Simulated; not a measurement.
# Cs3Pt: one candidate of a structure search, part 3 of 3

Where does this trial cell of Cs3Pt go when cell and atoms are let free?

DFT PBE, scalar-relativistic, plane waves, PAW. Earlier steps stand in the parts before.

## (4) Changing settings: xc_grid 1

input.yaml reads:

```yaml
crystal:
  lattice:
    - [-3.7474682474, 3.7474682474, 3.7474682474]
    - [3.7474682474, -3.7474682474, 3.7474682474]
    - [3.7474682474, 3.7474682474, -3.7474682474]
  atoms:
    - { symbol: Cs, position: [0.0, 0.5, 0.5] }
    - { symbol: Cs, position: [0.5, 0.0, 0.5] }
    - { symbol: Cs, position: [0.5, 0.5, 0.0] }
    - { symbol: Pt, position: [0.0, 0.0, 0.0] }
basis:
  ecutwfc: 420
  xc_grid: 1
kpoints:
  mp_grid: { grid: [10, 10, 10] }
hamiltonian:
  xc: pbe
scf:
  occupations: { method: gaussian, width: 0.1 }
output:
  forces: true
  eigenvalues: true
  stress: true
```

Started as:

```sh
$ dft run input.yaml --threads 1 --pin off --max-ram 2048MiB --backend cpu --events-out ev --progress --plain --runs-dir out
```

What it wrote, cut to the lines that bear on the results:

```text
Warning: RAYON_NUM_THREADS=1 ignored (pool sized by the plan → 1); use --threads N
[...]
Pseudopotentials: kind: paw
Pseudopotential: Cs, paw, valence charge 9, recommended cutoff 420 eV (normal), Cs.paw
Pseudopotential: Pt, paw, valence charge 18, recommended cutoff 420 eV (normal), Pt.paw
Functional definition: PBE
[...]
Crystal: 4 atoms, lattice volume = 210.511 Å³
Basis set: ecut = 420 eV, 4093 PW (Γ)
[...]
  atom   1  Cs     0.00000000    -0.00000000    -0.00000000
  atom   2  Cs     0.00000000     0.00000000    -0.00000000
  atom   3  Cs     0.00000000     0.00000000     0.00000000
  atom   4  Pt    -0.00000000     0.00000000     0.00000000
[...]
--- Stress (GPa, compression-positive) ---
        0.046829      -0.000000      -0.000000
       -0.000000       0.046829      -0.000000
       -0.000000      -0.000000       0.046829
  P = ⅓ Tr σ = 0.0468 GPa (0.468 kbar)
--- Band table (eV; the first three rows and the last of 47) ---
[... band rows left out ...]
[...]
```

Wall time 12 s (1 thread of Arm Neoverse V2, shared host); peak memory 0.53 GiB.

| run | ending | energy change | pressure (GPa) | gap (eV) | force (eV/Å) | cycles | time |
| --- | --- | --- | --- | --- | --- | --- | --- |
| step 3 | converged | 0 | 0.0 | 0.00 | 0.00 | - | 64 s |
| variant | converged | 0.0 meV/atom | 0.0 | 0.00 | 0.00 | 9 | 12 s |

Changing the numerical grids leaves the energy as it was (0.0 meV/atom).

## (5) Relaxation repeated from the relaxed cell

input.yaml reads:

```yaml
crystal:
  lattice:
    - [-3.7474682474, 3.7474682474, 3.7474682474]
    - [3.7474682474, -3.7474682474, 3.7474682474]
    - [3.7474682474, 3.7474682474, -3.7474682474]
  atoms:
    - { symbol: Cs, position: [0.0, 0.5, 0.5] }
    - { symbol: Cs, position: [0.5, 0.0, 0.5] }
    - { symbol: Cs, position: [0.5, 0.5, 0.0] }
    - { symbol: Pt, position: [0.0, 0.0, 0.0] }
basis:
  ecutwfc: 420
kpoints:
  mp_grid: { grid: [10, 10, 10] }
hamiltonian:
  xc: pbe
scf:
  occupations: { method: gaussian, width: 0.1 }
output:
  forces: true
  stress: true
  eigenvalues: true
relax:
  adjacent_minimum: "off"
  f_tol: 0.01
  max_steps: 80
  cell: { stress_tol: 0.05 }
```

Started as:

```sh
$ dft run input.yaml --threads 1 --pin off --max-ram 2048MiB --backend cpu --events-out ev --progress --plain --runs-dir out
```

What it wrote, cut to the lines that bear on the results:

```text
Warning: RAYON_NUM_THREADS=1 ignored (pool sized by the plan → 1); use --threads N
[...]
[... 4 set-up lines as earlier in the session ...]
[...]
Crystal: 4 atoms, lattice volume = 210.511 Å³
[...]
  cell:  # Å, volume = 210.5106 Å³
    - [-3.7474682474, 3.7474682474, 3.7474682474]
    - [3.7474682474, -3.7474682474, 3.7474682474]
    - [3.7474682474, 3.7474682474, -3.7474682474]
  atoms:
    - { symbol: Cs, position: [0.0, 0.49999999999999994, 0.49999999999999994] }
    - { symbol: Cs, position: [0.49999999999999994, 0.0, 0.49999999999999994] }
    - { symbol: Cs, position: [0.49999999999999994, 0.49999999999999994, 0.0] }
    - { symbol: Pt, position: [0.0, 0.0, 0.0] }
```

It took 29 s on 1 thread of Arm Neoverse V2, shared host; peak memory 0.56 GiB.

The steps of the relaxation:

```
step  E - E(step 1) (eV/cell)  largest force component (eV/Å)  pressure (GPa)  volume (Å³)
   1                   0.0000                          0.0000            0.05       210.51
   2                   0.0000                          0.0000            0.05       210.51
```

Step 1 is the start. Step 2 repeats the geometry before it on a plane-wave basis chosen anew for that cell, so its energy need not be comparable with the rows above.

Lengths and angles in the start's conventional setting:

|  | before | after | change |
| --- | --- | --- | --- |
| a (Å) | 7.495 | 7.495 | 0.0 % |
| b (Å) | 7.495 | 7.495 | 0.0 % |
| c (Å) | 7.495 | 7.495 | 0.0 % |
| volume (Å³/atom) | 52.63 | 52.63 | 0.0 % |
| shortest distance (Å) | 3.747 | 3.747 | 0.0 % |
| space group (0.01 Å) | Im-3m | Im-3m | same |

Forces and stress were held to the start's 48 operations: a distortion of lower symmetry was not tested.

## (6) Changing settings: ecutwfc 44.1 Ry

Changes to input.yaml since step 5:

```diff
@@ -11,3 +11,3 @@
 basis:
-  ecutwfc: 420
+  ecutwfc: "44.1 Ry"
 kpoints:
@@ -20,8 +20,3 @@
   forces: true
+  eigenvalues: true
   stress: true
-  eigenvalues: true
-relax:
-  adjacent_minimum: "off"
-  f_tol: 0.01
-  max_steps: 80
-  cell: { stress_tol: 0.05 }
```

Started as:

```sh
$ dft run input.yaml --threads 1 --pin off --max-ram 2048MiB --backend cpu --events-out ev --progress --plain --runs-dir out
```

What it wrote:

```text
Warning: RAYON_NUM_THREADS=1 ignored (pool sized by the plan → 1); use --threads N
[... 9 set-up lines as earlier in the session ...]
Crystal: 4 atoms, lattice volume = 210.511 Å³
Basis set: ecut = 600.0110667240353 eV, 7011 PW (Γ), exchange–correlation on 108×108×108 points (8 copies of the dense FFT grid, shifted against one another)
Bands: 27, of which v1, the nominal top of the filled ones, is band 23 counted from 1 (22 counted from 0)
[... 1 set-up line as earlier in the session ...]
Space group: Im-3m (ITA 229), of the structure as read, at distance tolerance 5.9e-5 Å
k-points: 47 of 1000
[... 8 set-up lines as earlier in the session ...]
SCF iter   1: F=—  HF=-29533.742040 eV  |F-HF|=—  |Δ(HF+E_count)|=         —  Δρ=3.81e-3  dr2=3.16e-2  ethr=1.77e-3  ⟨swp⟩=7.0  Hψ=5936  notcnv=0
preconditioner: auto → Kerker (q_TF=auto, 2.110 Å⁻¹)  [metal: Δε(μ)=0.006 eV  Ē_g=7.786 eV  σ=0.100 eV  W_gap=0.04  n_scr=42 (ndim 8)  ℏωp=14.2 eV  f_vac=0.000  D(μ)=4.03/eV (n_scr^D=18)]
SCF iter   2: F=—  HF=-29533.742494 eV  |F-HF|=—  |Δ(HF+E_count)|=   4.54e-4  Δρ=1.64e-3  dr2=6.50e-3  ethr=7.03e-5  ⟨swp⟩=2.0  Hψ=1946  notcnv=0
SCF iter   3: F=—  HF=-29533.743898 eV  |F-HF|=—  |Δ(HF+E_count)|=   1.40e-3  Δρ=1.03e-3  dr2=2.98e-3  ethr=1.44e-5  ⟨swp⟩=1.2  Hψ=1277  notcnv=0
SCF iter   4: F=—  HF=-29533.745359 eV  |F-HF|=—  |Δ(HF+E_count)|=   1.46e-3  Δρ=2.75e-4  dr2=3.92e-4  ethr=6.62e-6  ⟨swp⟩=2.1  Hψ=1649  notcnv=0
SCF iter   5: F=—  HF=-29533.745428 eV  |F-HF|=—  |Δ(HF+E_count)|=   6.99e-5  Δρ=1.11e-4  dr2=4.57e-5  ethr=8.71e-7  ⟨swp⟩=2.1  Hψ=2002  notcnv=0
SCF iter   6: F=—  HF=-29533.745399 eV  |F-HF|=—  |Δ(HF+E_count)|=   2.92e-5  Δρ=3.17e-5  dr2=4.11e-6  ethr=1.01e-7  ⟨swp⟩=2.0  Hψ=1441  notcnv=0
SCF iter   7: F=—  HF=-29533.745400 eV  |F-HF|=—  |Δ(HF+E_count)|=   8.73e-7  Δρ=9.44e-6  dr2=5.97e-7  ethr=9.13e-9  ⟨swp⟩=2.7  Hψ=2182  notcnv=0
SCF iter   8: F=-29533.745400 eV  HF=-29533.745400 eV  |F-HF|=2.39e-8  |Δ(HF+E_count)|=   6.04e-8  Δρ=3.20e-6  dr2=7.14e-8  ethr=2.22e-10  ⟨swp⟩=6.5  Hψ=5685  notcnv=0
SCF 1 converged in 8 iterations: F = -29533.745400 eV  dr2 = 7.14e-8
SCF converged after 8 iterations
Free energy (F): -29533.745400 eV
Harris-Foulkes:  -29533.745400 eV  (|F-HF|=2.39e-8)
Internal energy: -29533.725375 eV  (E = F + TS)
E sigma→0 (E₀):  -29533.735388 eV
Entropy (-TS):   -0.020025 eV (-5.006 meV/atom)
Fermi energy:    6.406189 eV
--- Per-component energies (eV) ---
  E_band       = -566.063949
  E_kinetic    = 1066.847478
  E_local      = -4152.284952  (includes V_loc(G=0)·N_el)
  E_nonlocal   = 292.827067
  E_hartree    = 1629.994099
  E_xc         = -783.032456
  E_vxc        = -679.706550  (∫ρ·V_xc dr)
  E_paw        = -24655.643258  (= ΣΔE_a)
  E_vpaw       = -353.749172  (= ΣTr[D̂ρ^β])
  E_aug_tail   = 0.000101  (compensation charges beyond the density's cutoff)
  E_ewald      = -2932.433454
  E_smearing   = -0.020025  (= −TS)
  E_closure    = 0.000000  (closes the sum)
  Σ components = -29533.745400   (vs F -29533.745400, Δ=0.00e0)
--- Forces (eV/Å), atoms counted from 1 ---
  atom   1  Cs    -0.00000000    -0.00000000     0.00000000
  atom   2  Cs     0.00000000     0.00000000     0.00000000
  atom   3  Cs     0.00000000    -0.00000000    -0.00000000
  atom   4  Pt     0.00000000     0.00000000     0.00000000
  max |Σ_I F_I| component: 8.41e-30 eV/Å
--- Stress (GPa, compression-positive) ---
        0.046341       0.000000       0.000000
        0.000000       0.046341       0.000000
        0.000000       0.000000       0.046341
  P = ⅓ Tr σ = 0.0463 GPa (0.463 kbar)
--- Band table (eV; the first three rows and the last of 47) ---
  k-point 0: bands = ["-90.2023", "-44.4494", "-44.4494", "-44.4494", "-17.7068", "-17.4232", "-17.4232", "-5.2513", "-5.2513", "-5.2513", "-4.1299", "-4.1299", "-4.1299", "-3.6717", "-3.6717", "-3.6717", "3.4169", "4.7740", "4.7740", "4.7740", "4.9516", "4.9516", "6.8493", "6.9388", "6.9388", "6.9388", "7.6696"]
  k-point 1: bands = ["-90.2023", "-44.4494", "-44.4494", "-44.4494", "-17.7007", "-17.4296", "-17.4236", "-5.2527", "-5.2209", "-5.2183", "-4.1422", "-4.1295", "-4.1283", "-3.7173", "-3.7129", "-3.6742", "3.4915", "4.7937", "4.7995", "4.8057", "4.9594", "4.9726", "6.8323", "6.9143", "6.9722", "6.9876", "7.6995"]
  k-point 2: bands = ["-90.2023", "-44.4494", "-44.4494", "-44.4494", "-17.6832", "-17.4478", "-17.4245", "-5.2565", "-5.1315", "-5.1218", "-4.1777", "-4.1337", "-4.1240", "-3.8422", "-3.8256", "-3.6810", "3.6982", "4.8446", "4.8694", "4.8862", "4.9831", "5.0304", "6.6919", "6.8476", "7.1391", "7.1534", "7.8038"]
  k-point 46: bands = ["-90.2023", "-44.4494", "-44.4494", "-44.4494", "-17.6071", "-17.6071", "-17.3379", "-5.3090", "-5.3090", "-5.3090", "-4.0730", "-4.0730", "-4.0730", "-3.6936", "-3.6936", "-3.6936", "4.0337", "4.9456", "4.9456", "5.0173", "5.0173", "5.0173", "7.1503", "7.1503", "7.8459", "7.8459", "7.8459"]
```

Run time: 21 s. Hardware: 1 thread of Arm Neoverse V2, shared host; peak memory 0.7 GiB.

| run | ending | energy change | pressure (GPa) | gap (eV) | force (eV/Å) | cycles | time |
| --- | --- | --- | --- | --- | --- | --- | --- |
| step 5 | converged | 0 | 0.0 | 0.00 | 0.00 | - | 29 s |
| variant | converged | -0.6 meV/atom | 0.0 | 0.00 | 0.00 | 8 | 21 s |

Changing the cutoff moves the energy by -0.6 meV/atom. More plane waves (600.011 against 420 eV) lower the energy, so the reference carries about that much basis error.

## (7) Summary of results

The summary covers parts 1 to 3. Changes of volume or cell count from the first structure of part 1.

```
                              quantity                                                                      value
symmetry at the end (tolerance 0.05 Å)                                                space group Im-3m (No. 229)
                     conventional cell  a = 7.495 Å, b = 7.495 Å, c = 7.495 Å, α = 90.00°, β = 90.00°, γ = 90.00°
                                volume                                                              52.63 Å³/atom
              energy over the elements                                                              +0.39 eV/atom
                       gap on the mesh                                                               none (metal)
```

**Reading.** The space group Im-3m (No. 229) is kept, and the volume per atom grows by 19.6 % from the first guess. The formation energy is positive, so the separate elements lie lower. No finished test with a distortion of lower symmetry is shown, so the end may be a saddle point. Spin-orbit coupling is left out for Pt.
